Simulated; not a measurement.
# NaBeIr: one candidate of a structure search, part 3 of 3

Aim: relax a trial structure of NaBeIr and see where it ends.

DFT PBE, scalar-relativistic, plane waves, PAW. The steps go on from the part before.

**4. Spin check on a coarse mesh**

input.yaml reads:

```yaml
crystal:
  lattice:
    - [3.5458871349, 0.0, 0.0]
    - [0.0, 3.5458871349, 0.0]
    - [0.0, 0.0, 4.154081291]
  atoms:
    - { symbol: Na, position: [0.5, 0.5, 0.5] }
    - { symbol: Be, position: [0.0, 0.0, 0.5] }
    - { symbol: Ir, position: [0.0, 0.0, 0.0], spin: 1.0 }
basis:
  ecutwfc: 420
kpoints:
  mp_grid: { grid: [6, 6, 4] }
hamiltonian:
  xc: pbe
scf:
  occupations: { method: gaussian, width: 0.1 }
  lower_state_search: "off"
output:
  forces: true
  stress: true
  eigenvalues: true
  populations: true
magnetization:
  spin_polarized: true
```

Started as:

```
$ dft run input.yaml --threads 1 --pin off --max-ram 2048MiB --backend cpu --events-out ev --progress --plain --runs-dir out
```

Standard output, cut to the lines that bear on the results:

```text
[...]
SCF converged after 17 iterations
Magnetization: 0.1119 μB (14.0560 up, 13.9440 down)
Absolute magnetization: 0.1290 μB (∫|ρ↑−ρ↓|, with the PAW one-centre terms)
Spin contamination: 0.0068 ħ² per cell (⟨S²⟩ above its minimum at these occupations)
Per-site moments (μB) at R_I (Å): [(-0.000885116305049348, 1.0342698458440955), (-0.0023669501939478682, 0.85677926626875), (0.07636826515384126, 0.85677926626875)]
[...]
--- Band table (eV; the first three rows and the last of 60) ---
  k-point 0 ↑: bands = ["-82.7216", "-42.8902", "-39.8590", "-39.5489", "-39.5489", "-14.8523", "-14.8523", "-14.7557", "1.6865", "5.4557", "6.3557", "7.1493", "7.1493", "7.9686", "9.6347", "11.8311", "11.8311", "14.0386", "16.7228"]
[...]
--- Löwdin populations: 3 sites ---
  site symbol       q [e]    m [muB]
     0     Na      8.7606    -0.0042
     1     Be      1.0019    -0.0014
     2     Ir     17.6846     0.1222
  spilling = 0.019748 (of n_electrons = 28.000000)
```

It took 7 s on 1 thread of Arm Neoverse V1, shared host; peak memory 0.31 GiB.

Per atom:

```
atom  moment in the atom's sphere (μB)  Löwdin electrons
 Na1                              0.00              8.76
 Be2                              0.00              1.00
 Ir3                              0.08             17.68
```

The Löwdin counts miss 0.55 of the 28 electrons, which the atomic orbitals do not span, so they are no charges.

The same cell is solved with trial moments on Ir. The largest site moment that stays is 0.08 μB and the cell's total 0.11 μB. The workflow keeps spin only above 0.25 μB on a site, so the next run goes without spin.

**5. Final relaxation**

The end of the coarse run is made exact in the group found at a tolerance of 0.06 Å and reduced to its primitive cell.

input.yaml reads:

```yaml
crystal:
  lattice:
    - [3.5458871349, 0.0, 0.0]
    - [0.0, 3.5458871349, 0.0]
    - [0.0, 0.0, 4.154081291]
  atoms:
    - { symbol: Na, position: [0.5, 0.5, 0.5] }
    - { symbol: Be, position: [0.0, 0.0, 0.5] }
    - { symbol: Ir, position: [0.0, 0.0, 0.0] }
basis:
  ecutwfc: 420
kpoints:
  mp_grid: { grid: [14, 14, 12] }
hamiltonian:
  xc: pbe
scf:
  occupations: { method: gaussian, width: 0.1 }
output:
  forces: true
  stress: true
  eigenvalues: true
relax:
  adjacent_minimum: "off"
  f_tol: 0.01
  max_steps: 80
  cell: { stress_tol: 0.05 }
```

Started as:

```
$ dft run input.yaml --threads 1 --pin off --max-ram 2048MiB --backend cpu --events-out ev --progress --plain --runs-dir out
```

Standard output, cut to the lines that bear on the results:

```text
Warning: RAYON_NUM_THREADS=1 ignored (pool sized by the plan → 1); use --threads N
[...]
[... 5 set-up lines as earlier in the session ...]
[...]
Crystal: 3 atoms, lattice volume = 52.231 Å³
[...]
  F+E_penalty+E_count = -13511.51865613 eV   max|allowed force component| = 2.169e-29 eV/Å   (the final SCF, on the basis selected at the relaxed cell)
  cell:  # Å, volume = 52.3007 Å³
    - [3.542678441993582, 1.141836203083271e-35, 0.0]
    - [1.141836203083271e-35, 3.542678441993582, 0.0]
    - [0.0, 0.0, 4.1672001074898]
  atoms:
    - { symbol: Na, position: [0.49999999999999994, 0.49999999999999994, 0.5] }
    - { symbol: Be, position: [3.094086244226747e-38, -3.094086244226747e-38, 0.5] }
    - { symbol: Ir, position: [7.735215610566868e-38, 8.840246412076421e-39, 0.0] }
```

Run time: 51 s. Hardware: 1 thread of Arm Neoverse V1, shared host; peak memory 0.47 GiB.

Step by step:

```csv
step,energy from step 1 (eV/cell),largest force component (eV/Å),pressure (GPa),volume (Å³)
1,0.0000,0.0000,0.29,52.23
2,-0.0005,0.0000,0.07,52.30
3,-0.0005,0.0000,-0.01,52.30
4,-0.0005,0.0000,-0.01,52.30
```

Step 1 is the start. Step 4 repeats the geometry before it on a plane-wave basis chosen anew for that cell, so its energy need not be comparable with the rows above.

|  | before | after | change |
| --- | --- | --- | --- |
| a (Å) | 3.546 | 3.543 | -0.1 % |
| b (Å) | 3.546 | 3.543 | -0.1 % |
| c (Å) | 4.154 | 4.167 | +0.3 % |
| volume (Å³/atom) | 17.41 | 17.43 | +0.1 % |
| shortest distance (Å) | 2.077 | 2.084 | +0.3 % |
| space group (0.01 Å) | P4/mmm | P4/mmm | same |

The run keeps the 16 symmetry operations of the start, so it could not have lowered the symmetry.

**6. Outcome**

The summary covers parts 1 to 3. Changes of volume or cell count from the first structure of part 1.

| quantity | value |
| --- | --- |
| symmetry at the end (tolerance 0.05 Å) | space group P4/mmm (No. 123) |
| conventional cell | a = 3.543 Å, b = 3.543 Å, c = 4.167 Å, α = 90.00°, β = 90.00°, γ = 90.00° |
| volume | 17.43 Å³/atom |
| energy over the elements | +0.99 eV/atom |
| gap on the mesh | none (metal) |

**Reading.** The space group P4/mmm (No. 123) is kept, and the volume per atom grows by 26.9 % from the first guess. With a positive formation energy it can't be a ground state. No finished test with a distortion of lower symmetry is shown, so the end may be a saddle point. Spin-orbit coupling is left out for Ir. Other magnetic orders were not searched.
